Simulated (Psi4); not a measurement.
# C3H7B (SMILES C=CBC): revPBE/6-31G(d) (spherical functions)

Aim: the vertical ionisation energy of C3H7B at revPBE/6-31G* (spherical functions), from 2 runs. 

The results are computed with Psi4 1.11.

1 further run of the same task is left out (it didn't finish).

## (1) The system as given

The species is C3H7B (11 atoms), meant as a singlet with charge 0. SMILES: `C=CBC`. Geometry: relaxed at PBE0-D4/def2-TZVP. This is one conformer, not always the lowest.

Bond lengths: C1–C2 1.337 Å, C2–B3 1.544 Å, B3–C4 1.560 Å, C1–H5 1.087 Å, C1–H6 1.087 Å, C2–H7 1.091 Å, B3–H8 1.203 Å, C4–H9 1.098 Å, C4–H10 1.090 Å, C4–H11 1.098 Å. Some angles: C1–C2–B3 121.1°, C2–B3–C4 121.9°, C1–C2–H7 117.6°, B3–C2–H7 121.2°, C2–C1–H5 123.0°, C2–C1–H6 120.6°, C2–B3–H8 116.7°, C4–B3–H8 121.5°, B3–C4–H9 109.7°, B3–C4–H10 115.5°.

## (2) Energy and gradient at revPBE/6-31G(d) (spherical functions)

Contents of input.dat:

```
memory 2.2 GB

molecule system {
  0 1
  C     -1.811200     0.396800     0.970100
  C     -0.942800    -0.124700     0.097600
  B      0.556800     0.239600     0.148600
  C      1.587000    -0.368900    -0.853000
  H     -2.871700     0.158400     0.964800
  H     -1.475800     1.092700     1.734300
  H     -1.331100    -0.818800    -0.648500
  H      0.894500     1.017600     1.001800
  H      1.279900    -0.144300    -1.882900
  H      2.618100    -0.040700    -0.722200
  H      1.561700    -1.464800    -0.790200
  symmetry c1
  no_reorient
  no_com
}

set globals {
  basis                6-31G*
  puream               true
  e_convergence        1e-09
  d_convergence        1e-08
  scf_type             pk
  dft_radial_points    99
  dft_spherical_points 590
}

e, wfn = gradient('revpbe', return_wfn=True)
oeprop(wfn, 'MULLIKEN_CHARGES', 'DIPOLE', 'MAYER_INDICES')
```

Started as:

```
$ psi4 input.dat output.dat -n 1
```

output.dat:

```text
[...]
  Running in c1 symmetry.
[...]
  Nuclear repulsion =   98.722250610762131
[...]
  Multiplicity = 1
[...]
  Nalpha       = 15
  Nbeta        = 15
[...]
    Number of basis functions: 70
[...]
   @RKS iter   1:  -142.86935287362775   -2.83325e-01   1.24442e-02 DIIS/ADIIS
[...]
   @RKS iter  11:  -143.30042469799574   -3.07239e-11   9.51422e-09 DIIS
[...]
    Orbital Energies [Eh]
    ---------------------
    Doubly Occupied:
       1A     -9.911953     2A     -9.882514     3A     -9.865030
       4A     -6.493016     5A     -0.689454     6A     -0.621577
       7A     -0.515778     8A     -0.432114     9A     -0.380015
      10A     -0.360901    11A     -0.344989    12A     -0.327091
      13A     -0.266576    14A     -0.257489    15A     -0.249295
[...]
  @RKS Final Energy:  -143.30042469799574
   => Energetics <=
    Nuclear Repulsion Energy =             98.7222506107621314
    One-Electron Energy =                -386.2876852139984294
    Two-Electron Energy =                 167.1701419261256092
    DFT Exchange-Correlation Energy =     -22.9051320208850129
    Empirical Dispersion Energy =           0.0000000000000000
    VV10 Nonlocal Energy =                  0.0000000000000000
    Total Energy =                       -143.3004246979957372
[...]
  -Total Gradient:
     Atom            X                  Y                   Z
    ------   -----------------  -----------------  -----------------
       1        0.010337338867    -0.005334273073    -0.009432747058
       2       -0.010537012571     0.005572882474     0.009690422713
       3       -0.000421135635    -0.001999365493    -0.002225546602
       4       -0.001147674559    -0.000034356900     0.000209542509
       5        0.008396454869     0.001016956372    -0.000947569516
       6       -0.001177493620    -0.004995471207    -0.005746115608
       7        0.002953570519     0.005131956765     0.005490338367
       8       -0.001804516002    -0.003407755890    -0.003692261646
       9        0.001511418573    -0.001325841381     0.007324181950
      10       -0.007708204951    -0.002174609944    -0.000634115057
      11       -0.000403153128     0.007549942061    -0.000035836998
[...]
 Multipole Moments:
 ------------------------------------------------------------------------------------
     Multipole            Electronic (a.u.)      Nuclear  (a.u.)        Total (a.u.)
 ------------------------------------------------------------------------------------
 L = 1.  Multiply by 2.5417464519 to convert [e a0] to [Debye]
 Dipole X            :          6.4015451           -6.6941658           -0.2926207
 Dipole Y            :         -0.9281382            0.7885827           -0.1395555
 Dipole Z            :         -3.2794519            3.1904246           -0.0890273
 Magnitude           :                                                    0.3361971
[...]
```

Wall time 29 s (1 thread of Intel Xeon Platinum 8259CL at 2.50GHz (Skylake/Cascade Lake), shared host); peak memory 1.3 GiB.

## (3) The doublet cation at the same level

Contents of calc.py:

```python
import psi4

psi4.set_memory(2200000000)
psi4.set_num_threads(1)
psi4.core.set_output_file('psi4.out', False)

molecule = psi4.geometry("""
1 2
C     -3.42267196     0.74984333     1.83322331
C     -1.78163379    -0.23564885     0.18443727
B      1.05219951     0.45277838     0.28081330
C      2.99899536    -0.69711997    -1.61193638
H     -5.42672651     0.29933262     1.82320777
H     -2.78885781     2.06490374     3.27735202
H     -2.51541444    -1.54730775    -1.22548739
H      1.69036002     1.92298530     1.89312763
H      2.41866047    -0.27268748    -3.55816532
H      4.94749197    -0.07691185    -1.36476021
H      2.95118529    -2.76807083    -1.49326158
units au
symmetry c1
no_reorient
no_com
""")

options = {'reference': 'uks', 'puream': True, 'e_convergence': 1e-09, 'd_convergence': 1e-08, 'scf_type': 'pk', 'dft_radial_points': 99, 'dft_spherical_points': 590, 'maxiter': 100}
psi4.set_options(options)

E, wfn = psi4.gradient("revpbe/6-31G*", return_wfn=True)
psi4.oeprop(wfn, "MAYER_INDICES", "WIBERG_LOWDIN_INDICES", "MULLIKEN_CHARGES", title="REVPBE")
print('gradient / Eh bohr^-1')
print(E.np.round(6))
print(f'energy = {wfn.energy():.10f} Eh')
```

Started as:

```
$ python calc.py
```

psi4.out:

```text
[...]
  Running in c1 symmetry.
[...]
  Nuclear repulsion =   98.722250636863905
[...]
  Multiplicity = 2
[...]
  Nalpha       = 15
  Nbeta        = 14
[...]
    Number of basis functions: 70
[...]
   @UKS iter   1:  -142.65314364760607   -6.71162e-02   9.93546e-03 ADIIS/DIIS
[...]
   @UKS iter  77:  -142.92979154166613   -7.10543e-13   3.36325e-10 DIIS
[...]
   @S^2 Observed:                7.535467923E-01
[...]
  @UKS Final Energy:  -142.92979154166613
   => Energetics <=
    Nuclear Repulsion Energy =             98.7222506368639046
    One-Electron Energy =                -378.9506427529911434
    Two-Electron Energy =                 159.8865256698360326
    DFT Exchange-Correlation Energy =     -22.5879250953749384
    Empirical Dispersion Energy =           0.0000000000000000
    VV10 Nonlocal Energy =                  0.0000000000000000
    Total Energy =                       -142.9297915416661340
[...]
 Multipole Moments:
 ------------------------------------------------------------------------------------
     Multipole            Electronic (a.u.)      Nuclear  (a.u.)        Total (a.u.)
 ------------------------------------------------------------------------------------
 L = 1.  Multiply by 2.5417464519 to convert [e a0] to [Debye]
 Dipole X            :          5.8841499           -6.6941658           -0.8100159
 Dipole Y            :         -0.7115356            0.7885827            0.0770471
 Dipole Z            :         -2.9109456            3.1904246            0.2794790
 Magnitude           :                                                    0.8603317
[...]
  -Total Gradient:
     Atom            X                  Y                   Z
    ------   -----------------  -----------------  -----------------
       1        0.043600702057    -0.018869762432    -0.044313007908
       2       -0.025543101523     0.025224142649     0.025292127032
       3       -0.009182058366     0.018607589501     0.023348601368
       4       -0.012123243214     0.004628374524    -0.024223272331
       5        0.007433507526     0.003546491742    -0.002194592869
       6        0.000759933408    -0.008403898770    -0.003737698177
       7        0.002609112325    -0.004700153034     0.015952533656
       8       -0.006533209590    -0.014558543982    -0.002366959861
       9        0.008691460684    -0.011567935513     0.011511303248
      10       -0.008887414367    -0.001859909344     0.004188497455
      11       -0.000826356696     0.007953655993    -0.003457233978
[...]
```

The script printed:

```text
gradient / Eh bohr^-1
[[ 0.043601 -0.01887  -0.044313]
 [-0.025543  0.025224  0.025292]
 [-0.009182  0.018608  0.023349]
 [-0.012123  0.004628 -0.024223]
 [ 0.007434  0.003546 -0.002195]
 [ 0.00076  -0.008404 -0.003738]
 [ 0.002609 -0.0047    0.015953]
 [-0.006533 -0.014559 -0.002367]
 [ 0.008691 -0.011568  0.011511]
 [-0.008887 -0.00186   0.004188]
 [-0.000826  0.007954 -0.003457]]
energy = -142.9297915417 Eh
```

It took 3 min on 1 thread of Intel Xeon Platinum 8259CL at 2.50GHz (Skylake/Cascade Lake), shared host; peak memory 1.3 GiB.

## (4) What came out

At revPBE/6-31G* (spherical functions):

| quantity | value |
| --- | --- |
| singlet C3H7B: total energy | -143.30042 Eh |
| singlet C3H7B: dipole moment | 0.85 D |
| singlet C3H7B: HOMO energy | -6.78 eV |
| singlet C3H7B: LUMO energy | -2.15 eV |
| singlet C3H7B: HOMO–LUMO gap | 4.63 eV |
| singlet C3H7B: largest force on an atom | 0.790 eV/Å |
| doublet cation: total energy | -142.92979 Eh |
| doublet cation: HOMO energy (highest over α and β) | -13.33 eV |
| doublet cation: LUMO energy (lowest over α and β) | -13.26 eV |
| doublet cation: ⟨S²⟩ | 0.754 |
| doublet cation: largest force on an atom | 3.341 eV/Å |
| vertical ionisation energy (to the doublet cation) | 10.085 eV |

What this shows: The vertical ionisation energy comes to 10.09 eV (973 kJ/mol). The largest force (singlet C3H7B) is 0.79 eV/Å: the shape isn't a stationary point for this species at this level. The negative HOMO energy of the first species, 6.78 eV, lies 3.30 eV below that difference. Mulliken charges (doublet cation) run from -0.67 on C4 to +0.28 on B3; they depend strongly on the basis.
